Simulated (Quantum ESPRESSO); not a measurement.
# TiSe (Pm-3m) in Quantum ESPRESSO: notebook, part 2 of 4

Quantum ESPRESSO 7.5.

**3. Phonons, LDA, target pressure 10 GPa, at which the enthalpy is minimised**

File pw.in:

```
&CONTROL
  calculation = 'scf'
  prefix = 'pwscf'
  outdir = './tmp'
  pseudo_dir = './pseudo'
  tprnfor = .true.
  tstress = .true.
  disk_io = 'low'
/
&SYSTEM
  ibrav = 0
  nat = 2
  ntyp = 2
  ecutwfc = 45
  ecutrho = 360
  nbnd = 15
  occupations = 'smearing'
  smearing = 'mv'
  degauss = 0.01469973
/
&ELECTRONS
  conv_thr = 4d-10
  electron_maxstep = 120
  mixing_beta = 0.5
/
ATOMIC_SPECIES
Ti    47.8670 ti_lda_v1.4.uspp.F.UPF
Se    78.9710 se_lda_v1.uspp.F.UPF
CELL_PARAMETERS angstrom
   3.4034008100    0.0000000000    0.0000000000
   0.0000000000    3.4034008100    0.0000000000
   0.0000000000    0.0000000000    3.4034008100
ATOMIC_POSITIONS crystal
Ti     0.0000000000    0.0000000000    0.0000000000
Se     0.5000000000    0.5000000000    0.5000000000
K_POINTS automatic
8 8 8 0 0 0
```

File relax.in:

```
&CONTROL
  calculation = 'vc-relax'
  prefix = 'pwscf'
  outdir = './tmp'
  pseudo_dir = './pseudo'
  tprnfor = .true.
  tstress = .true.
  disk_io = 'low'
  nstep = 40
  forc_conv_thr = 0.0001
  etot_conv_thr = 1d-06
/
&SYSTEM
  ibrav = 0
  nat = 2
  ntyp = 2
  ecutwfc = 45
  ecutrho = 360
  nbnd = 15
  occupations = 'smearing'
  smearing = 'mv'
  degauss = 0.01469973
/
&ELECTRONS
  conv_thr = 4d-10
  electron_maxstep = 120
  mixing_beta = 0.5
/
&IONS
  ion_dynamics = 'bfgs'
/
&CELL
  cell_dynamics = 'bfgs'
  press = 100
  press_conv_thr = 0.2
/
ATOMIC_SPECIES
Ti    47.8670 ti_lda_v1.4.uspp.F.UPF
Se    78.9710 se_lda_v1.uspp.F.UPF
CELL_PARAMETERS angstrom
   3.4034008100    0.0000000000    0.0000000000
   0.0000000000    3.4034008100    0.0000000000
   0.0000000000    0.0000000000    3.4034008100
ATOMIC_POSITIONS crystal
Ti     0.0000000000    0.0000000000    0.0000000000
Se     0.5000000000    0.5000000000    0.5000000000
K_POINTS automatic
8 8 8 0 0 0
```

File scf2.in:

```
&CONTROL
  calculation = 'scf'
  prefix = 'pwscf'
  outdir = './tmp'
  pseudo_dir = './pseudo'
  tprnfor = .true.
  tstress = .true.
  disk_io = 'low'
/
&SYSTEM
  ibrav = 0
  nat = 2
  ntyp = 2
  ecutwfc = 45
  ecutrho = 360
  nbnd = 15
  occupations = 'smearing'
  smearing = 'mv'
  degauss = 0.01469973
/
&ELECTRONS
  conv_thr = 1d-13
  electron_maxstep = 120
  mixing_beta = 0.5
  startingpot = 'file'
  startingwfc = 'file'
/
ATOMIC_SPECIES
Ti    47.8670 ti_lda_v1.4.uspp.F.UPF
Se    78.9710 se_lda_v1.uspp.F.UPF
CELL_PARAMETERS angstrom
   3.0627634448    0.0000000000    0.0000000000
   0.0000000000    3.0627634448    0.0000000000
   0.0000000000    0.0000000000    3.0627634448
ATOMIC_POSITIONS crystal
Ti     0.0000000000    0.0000000000    0.0000000000
Se     0.5000000000    0.5000000000    0.5000000000
K_POINTS automatic
8 8 8 0 0 0
```

File ph.in:

```
phonons of TiSe
&INPUTPH
  prefix = 'pwscf'
  outdir = './tmp'
  tr2_ph = 1d-18
  fildyn = 'dyn'
  niter_ph = 90
  alpha_mix(1) = 0.4
/
0.0000000000 0.0000000000 0.0000000000
```

File dynmat.in:

```
&INPUT
  fildyn = 'dyn'
  asr = 'crystal'
  filout = 'dynmat.disp'
  fileig = 'dynmat.eig'
/
```

Potentials or basis: GBRV 1.5 LDA.

The run is started by

```bash
$ OMP_NUM_THREADS=1 pw.x -in pw.in > pw.out
$ OMP_NUM_THREADS=1 pw.x -in relax.in > relax.out
$ OMP_NUM_THREADS=1 pw.x -in scf2.in > scf2.out
$ OMP_NUM_THREADS=1 ph.x -in ph.in > ph.out
$ OMP_NUM_THREADS=1 dynmat.x -in dynmat.in > dynmat.out
```

pw.out:

```text
This program is part of the open-source Quantum ESPRESSO suite
     for quantum simulation of materials; please cite
[... 9 lines left out ...]
     --------------------
     sticks:   dense  smooth     PW     G-vecs:    dense   smooth      PW
     Sum        1201     593    185                30839    10827    1935

     Using Slab Decomposition

     bravais-lattice index     =            0
     lattice parameter (alat)  =       6.4315  a.u.
     unit-cell volume          =     266.0332 (a.u.)^3
     number of atoms/cell      =            2
     number of atomic types    =            2
     number of electrons       =        18.00
     number of Kohn-Sham states=           15
     kinetic-energy cutoff     =      45.0000  Ry
     charge density cutoff     =     360.0000  Ry
     scf convergence threshold =      4.0E-10
     mixing beta               =       0.5000
     number of iterations used =            8  plain     mixing
     Exchange-correlation= SLA  PZ   NOGX NOGC
                           (   1   1   0   0   0   0   0)

     celldm(1)=   6.431495  celldm(2)=   0.000000  celldm(3)=   0.000000
     celldm(4)=   0.000000  celldm(5)=   0.000000  celldm(6)=   0.000000

     crystal axes: (cart. coord. in units of alat)
               a(1) = (   1.000000   0.000000   0.000000 )
               a(2) = (   0.000000   1.000000   0.000000 )
               a(3) = (   0.000000   0.000000   1.000000 )

     reciprocal axes: (cart. coord. in units 2 pi/alat)
               b(1) = (  1.000000  0.000000  0.000000 )
               b(2) = (  0.000000  1.000000  0.000000 )
               b(3) = (  0.000000  0.000000  1.000000 )

     PseudoPot. # 1 for Ti read from file:
     ti_lda_v1.4.uspp.F.UPF
     Pseudo is Ultrasoft + core correction, Zval = 12.0
     Generated by new atomic code, or converted to UPF format
     Using radial grid of  851 points,  6 beta functions with:
                l(1) =   0
                l(2) =   0
                l(3) =   1
                l(4) =   1
                l(5) =   2
                l(6) =   2
     Q(r) pseudized with  6 coefficients,  rinner =    1.000   1.000   1.000
                                                       1.000   1.000

     PseudoPot. # 2 for Se read from file:
     se_lda_v1.uspp.F.UPF
     Pseudo is Ultrasoft + core correction, Zval =  6.0
     Generated by new atomic code, or converted to UPF format
     Using radial grid of  877 points,  6 beta functions with:
                l(1) =   0
                l(2) =   0
                l(3) =   1
                l(4) =   1
                l(5) =   2
                l(6) =   2
     Q(r) pseudized with  8 coefficients,  rinner =    1.300   1.300   1.300
                                                       1.300   1.300

     atomic species   valence    mass     pseudopotential
     Ti               12.00    47.86700     Ti( 1.00)
     Se                6.00    78.97100     Se( 1.00)

     48 Sym. Ops., with inversion, found

   Cartesian axes

     site n.     atom                  positions (alat units)
         1        Ti     tau(   1) = (   0.0000000   0.0000000   0.0000000  )
         2        Se     tau(   2) = (   0.5000000   0.5000000   0.5000000  )

     number of k points=    35  Marzari-Vanderbilt smearing, width (Ry)=  0.0147
                       cart. coord. in units 2pi/alat
        k(    1) = (   0.0000000   0.0000000   0.0000000), wk =   0.0039062
        k(    2) = (   0.0000000   0.0000000   0.1250000), wk =   0.0234375
        k(    3) = (   0.0000000   0.0000000   0.2500000), wk =   0.0234375
        k(    4) = (   0.0000000   0.0000000   0.3750000), wk =   0.0234375
        k(    5) = (   0.0000000   0.0000000  -0.5000000), wk =   0.0117188
        k(    6) = (   0.0000000   0.1250000   0.1250000), wk =   0.0468750
[... 27 lines left out ...]
        k(   34) = (   0.3750000  -0.5000000  -0.5000000), wk =   0.0234375
        k(   35) = (  -0.5000000  -0.5000000  -0.5000000), wk =   0.0039062

     Dense  grid:    30839 G-vectors     FFT dimensions: (  40,  40,  40)

     Smooth grid:    10827 G-vectors     FFT dimensions: (  27,  27,  27)

     Check: negative core charge=   -0.000007

     Initial potential from superposition of free atoms

     starting charge      16.9999, renormalised to      18.0000

     negative rho (up, down):  7.935E-04 0.000E+00
     Starting wfcs are   14 randomized atomic wfcs +    1 random wfcs

     Self-consistent Calculation

     iteration #  1     ecut=    45.00 Ry     beta= 0.50
     Davidson diagonalization with overlap
     ethr =  1.00E-02,  avg # of iterations =  4.2

     negative rho (up, down):  7.399E-04 0.000E+00
[... 85 lines left out ...]
     iteration # 11     ecut=    45.00 Ry     beta= 0.50
     Davidson diagonalization with overlap
     ethr =  4.15E-12,  avg # of iterations =  1.0

     negative rho (up, down):  4.880E-04 0.000E+00

     End of self-consistent calculation

          k = 0.0000 0.0000 0.0000 (  1357 PWs)   bands (ev):

   -46.6390 -23.1442 -23.1442 -23.1442  -4.3370   8.8135   8.8135   8.8135
     9.1568   9.1568  11.4163  11.4163  11.4163  11.7236  18.0682
[... 163 lines left out ...]
   -46.6224 -23.2054 -23.2054 -23.1931  -2.0466   5.2587   5.2587   5.7196
    11.2021  11.9081  11.9081  12.1703  13.0889  13.3300  14.3977

          k =-0.5000-0.5000-0.5000 (  1376 PWs)   bands (ev):

   -46.6216 -23.2039 -23.2039 -23.2039  -1.8957   5.2472   5.2472   5.2472
    12.1767  12.1767  12.7824  12.7824  13.1866  13.1866  13.1866

     the Fermi energy is    10.4728 ev

!    total energy              =    -162.52230372 Ry
     estimated scf accuracy    <          1.0E-10 Ry
     smearing contrib. (-TS)   =       0.00035474 Ry
     internal energy E=F+TS    =    -162.52265846 Ry

     The total energy is F=E-TS. E is the sum of the following terms:
     one-electron contribution =     -48.75411089 Ry
     hartree contribution      =      30.67095034 Ry
     xc contribution           =     -47.07608788 Ry
     ewald contribution        =     -97.36341003 Ry

     convergence has been achieved in  11 iterations

     negative rho (up, down):  4.880E-04 0.000E+00

     Forces acting on atoms (cartesian axes, Ry/au):

     atom    1 type  1   force =     0.00000000    0.00000000    0.00000000
     atom    2 type  2   force =     0.00000000    0.00000000    0.00000000

     Total force =     0.000000     Total SCF correction =     0.000000

     Computing stress (Cartesian axis) and pressure

     negative rho (up, down):  4.880E-04 0.000E+00
          total   stress  (Ry/bohr**3)                   (kbar)     P=     -206.11
  -0.00140108   0.00000000   0.00000000         -206.11        0.00        0.00
   0.00000000  -0.00140108   0.00000000            0.00     -206.11        0.00
   0.00000000   0.00000000  -0.00140108            0.00        0.00     -206.11

=------------------------------------------------------------------------------=
   JOB DONE.
=------------------------------------------------------------------------------=
```

relax.out:

```text
This program is part of the open-source Quantum ESPRESSO suite
     for quantum simulation of materials; please cite
[... 9 lines left out ...]
     --------------------
     sticks:   dense  smooth     PW     G-vecs:    dense   smooth      PW
     Sum        1201     593    185                30839    10827    1935
[... 516 lines left out ...]
   0.00067946   0.00000000   0.00000000           99.95        0.00        0.00
   0.00000000   0.00067946   0.00000000            0.00       99.95        0.00
   0.00000000   0.00000000   0.00067946            0.00        0.00       99.95

=------------------------------------------------------------------------------=
   JOB DONE.
=------------------------------------------------------------------------------=
```

Run time: 1.8 min. Hardware: 1 thread of AMD EPYC 9R45 (Zen 5), shared host; peak memory 0.16 GiB.

Results:

| Quantity | Value |
| --- | --- |
| Free energy | -2211.8906 eV |
| Relaxed volume | 14.37 Å³/atom |
| Relaxed cell | a = 3.063 Å, b = 3.063 Å, c = 3.063 Å, α = 90.00°, β = 90.00°, γ = 90.00° |
| Space group after relaxing (to 0.05 Å) | Pm-3m (No. 221) |
| Pressure after relaxing | 10.0 GPa |
| Band gap on the k mesh | none (metal or under the smearing width) |
| Highest phonon frequency at Γ | 201 cm⁻¹ |

Step by step:
```csv
step,energy change (eV),largest force (eV/Å),pressure (GPa),volume (Å³)
1,0.0000,0.0000,-20.61,39.42
2,-0.6049,0.0000,-10.88,33.58
3,-0.3056,0.0000,33.09,25.95
4,-0.6985,0.0000,5.54,29.47
5,-0.6692,0.0000,9.31,28.84
6,-0.6624,0.0000,10.03,28.73
7,-0.6627,0.0000,10.00,28.73
```

Final structure:
```
CELL_PARAMETERS angstrom
3.06276 0.00000 0.00000
0.00000 3.06276 0.00000
0.00000 0.00000 3.06276
ATOMIC_POSITIONS crystal
Ti 0.00000 0.00000 0.00000
Se 0.50000 0.50000 0.50000
```

Levels at points of the mesh, in eV from the Fermi level:
| k point | band 6 | band 7 | band 8 | band 9 | band 10 | band 11 | band 12 | band 13 |
| --- | --- | --- | --- | --- | --- | --- | --- | --- |
| (0.00, 0.00, 0.00) | -2.22 | -2.22 | -1.57 | -1.57 | -1.57 | 1.54 | 1.54 | 1.54 |
| (0.00, 0.00, -0.50) | -8.75 | -2.77 | -2.77 | -1.17 | 1.78 | 2.56 | 4.45 | 4.45 |
| (0.00, -0.50, -0.50) | -6.48 | -6.48 | -2.12 | 0.21 | 0.21 | 0.29 | 1.36 | 2.75 |
| (-0.50, -0.50, -0.50) | -7.06 | -7.06 | -7.06 | 2.69 | 2.69 | 2.83 | 2.83 | 4.52 |

Phonon frequencies in cm⁻¹ (negative: imaginary):
| q point | frequencies |
| --- | --- |
| (0.000, 0.000, 0.000) | -9 -9 -9 201 201 201 |

Optical modes at Γ, degenerate ones joined:
| cm⁻¹ | components | symmetry | active in |
| --- | --- | --- | --- |
| 201 | 3 | T1u | IR |

Caveat: the mesh is thin for the phonons of a metal; the volume moved by over 15 % at a fixed basis, so the end points are rough; the cell is more than 3 GPa from zero pressure, which shifts response properties.

**4. Phonons, LDA, target pressure 25 GPa, at which the enthalpy is minimised**

pw.in is that of step 3.

relax.in: that of step 3 with these lines changed.

```diff
@@ -33,3 +33,3 @@
   cell_dynamics = 'bfgs'
-  press = 100
+  press = 250
   press_conv_thr = 0.2
```

scf2.in: that of step 3 with these lines changed.

```diff
@@ -31,5 +31,5 @@
 CELL_PARAMETERS angstrom
-   3.0627634448    0.0000000000    0.0000000000
-   0.0000000000    3.0627634448    0.0000000000
-   0.0000000000    0.0000000000    3.0627634448
+   2.9917737993    0.0000000000    0.0000000000
+   0.0000000000    2.9917737993    0.0000000000
+   0.0000000000    0.0000000000    2.9917737993
 ATOMIC_POSITIONS crystal
```

ph.in is that of step 3.

dynmat.in is that of step 3.

Potentials or basis: GBRV 1.5 LDA.

The run is started by

```bash
$ OMP_NUM_THREADS=1 pw.x -in pw.in > pw.out
$ OMP_NUM_THREADS=1 pw.x -in relax.in > relax.out
$ OMP_NUM_THREADS=1 pw.x -in scf2.in > scf2.out
$ OMP_NUM_THREADS=1 ph.x -in ph.in > ph.out
$ OMP_NUM_THREADS=1 dynmat.x -in dynmat.in > dynmat.out
```

pw.out:

```text
This program is part of the open-source Quantum ESPRESSO suite
     for quantum simulation of materials; please cite
[... 9 lines left out ...]
     --------------------
     sticks:   dense  smooth     PW     G-vecs:    dense   smooth      PW
     Sum        1201     593    185                30839    10827    1935

     Using Slab Decomposition

     bravais-lattice index     =            0
     lattice parameter (alat)  =       6.4315  a.u.
     unit-cell volume          =     266.0332 (a.u.)^3
     number of atoms/cell      =            2
     number of atomic types    =            2
     number of electrons       =        18.00
     number of Kohn-Sham states=           15
     kinetic-energy cutoff     =      45.0000  Ry
     charge density cutoff     =     360.0000  Ry
     scf convergence threshold =      4.0E-10
     mixing beta               =       0.5000
     number of iterations used =            8  plain     mixing
     Exchange-correlation= SLA  PZ   NOGX NOGC
[... 374 lines left out ...]
    11.2021  11.9081  11.9081  12.1703  13.0889  13.3300  14.3977

          k =-0.5000-0.5000-0.5000 (  1376 PWs)   bands (ev):

   -46.6216 -23.2039 -23.2039 -23.2039  -1.8957   5.2472   5.2472   5.2472
    12.1767  12.1767  12.7824  12.7824  13.1866  13.1866  13.1866

     the Fermi energy is    10.4728 ev

!    total energy              =    -162.52230372 Ry
     estimated scf accuracy    <          1.0E-10 Ry
     smearing contrib. (-TS)   =       0.00035474 Ry
     internal energy E=F+TS    =    -162.52265846 Ry

     The total energy is F=E-TS. E is the sum of the following terms:
     one-electron contribution =     -48.75411089 Ry
     hartree contribution      =      30.67095034 Ry
     xc contribution           =     -47.07608788 Ry
     ewald contribution        =     -97.36341003 Ry

     convergence has been achieved in  11 iterations

     negative rho (up, down):  4.880E-04 0.000E+00

     Forces acting on atoms (cartesian axes, Ry/au):

     atom    1 type  1   force =     0.00000000    0.00000000    0.00000000
     atom    2 type  2   force =     0.00000000    0.00000000    0.00000000

     Total force =     0.000000     Total SCF correction =     0.000000

     Computing stress (Cartesian axis) and pressure

     negative rho (up, down):  4.880E-04 0.000E+00
          total   stress  (Ry/bohr**3)                   (kbar)     P=     -206.11
  -0.00140108   0.00000000   0.00000000         -206.11        0.00        0.00
   0.00000000  -0.00140108   0.00000000            0.00     -206.11        0.00
   0.00000000   0.00000000  -0.00140108            0.00        0.00     -206.11

=------------------------------------------------------------------------------=
   JOB DONE.
=------------------------------------------------------------------------------=
```

scf2.out:

```text
This program is part of the open-source Quantum ESPRESSO suite
     for quantum simulation of materials; please cite
[... 9 lines left out ...]
     --------------------
     sticks:   dense  smooth     PW     G-vecs:    dense   smooth      PW
     Sum         917     457    145                20815     7249    1357
[... 357 lines left out ...]
   0.00169977   0.00000000   0.00000000          250.04        0.00        0.00
   0.00000000   0.00169977   0.00000000            0.00      250.04        0.00
   0.00000000   0.00000000   0.00169977            0.00        0.00      250.04

=------------------------------------------------------------------------------=
   JOB DONE.
=------------------------------------------------------------------------------=
```

It took 1.8 min on 1 thread of AMD EPYC 9R45 (Zen 5), shared host; peak memory 0.15 GiB.

What came out:

```yaml
Free_energy: -2211.6823 eV
Relaxed_volume: 13.39 Å³/atom
Relaxed_cell: a = 2.992 Å, b = 2.992 Å, c = 2.992 Å, α = 90.00°, β = 90.00°, γ = 90.00°
Space_group_after_relaxing_to_0.05_Å: Pm-3m (No. 221)
Pressure_after_relaxing: 25.0 GPa
Band_gap_on_the_k_mesh: none (metal or under the smearing width)
Highest_phonon_frequency_at_Γ: 243 cm⁻¹
```

The path:
| step | energy change (eV) | largest force (eV/Å) | pressure (GPa) | volume (Å³) |
| --- | --- | --- | --- | --- |
| 1 | 0.0000 | 0.0000 | -20.61 | 39.42 |
| 2 | -0.7146 | 0.0000 | -1.76 | 30.95 |
| 3 | 0.3156 | 0.0000 | 61.09 | 23.80 |
| 4 | -0.5457 | 0.0000 | 19.33 | 27.44 |
| 5 | -0.4703 | 0.0000 | 24.07 | 26.88 |
| 6 | -0.4540 | 0.0000 | 25.03 | 26.77 |
| 7 | -0.4546 | 0.0000 | 25.00 | 26.78 |

Final structure:
```
CELL_PARAMETERS angstrom
2.99177 0.00000 0.00000
0.00000 2.99177 0.00000
0.00000 0.00000 2.99177
ATOMIC_POSITIONS crystal
Ti 0.00000 0.00000 0.00000
Se 0.50000 0.50000 0.50000
```

Levels at points of the mesh, in eV from the Fermi level:
```tsv
k point	band 7	band 8	band 9	band 10	band 11	band 12
(0.00, 0.00, 0.00)	-2.48	-1.49	-1.49	-1.49	1.70	1.70
(0.00, 0.00, -0.50)	-2.90	-2.90	-1.31	1.97	2.86	4.99
(0.00, -0.50, -0.50)	-6.75	-2.28	0.21	0.21	0.52	1.68
(-0.50, -0.50, -0.50)	-7.52	-7.52	2.86	2.86	3.14	3.14
```

Phonon frequencies in cm⁻¹ (negative: imaginary):
```csv
q point,frequencies
"(0.000, 0.000, 0.000)",-7 -7 -7 243 243 243
```

Optical modes at Γ, degenerate ones joined:
```
cm⁻¹  components  symmetry  active in
 243           3       T1u         IR
```

Caveat: the mesh is thin for the phonons of a metal; the volume moved by over 15 % at a fixed basis, so the end points are rough; the cell is more than 3 GPa from zero pressure, which shifts response properties.

[end of part 2 of 4]
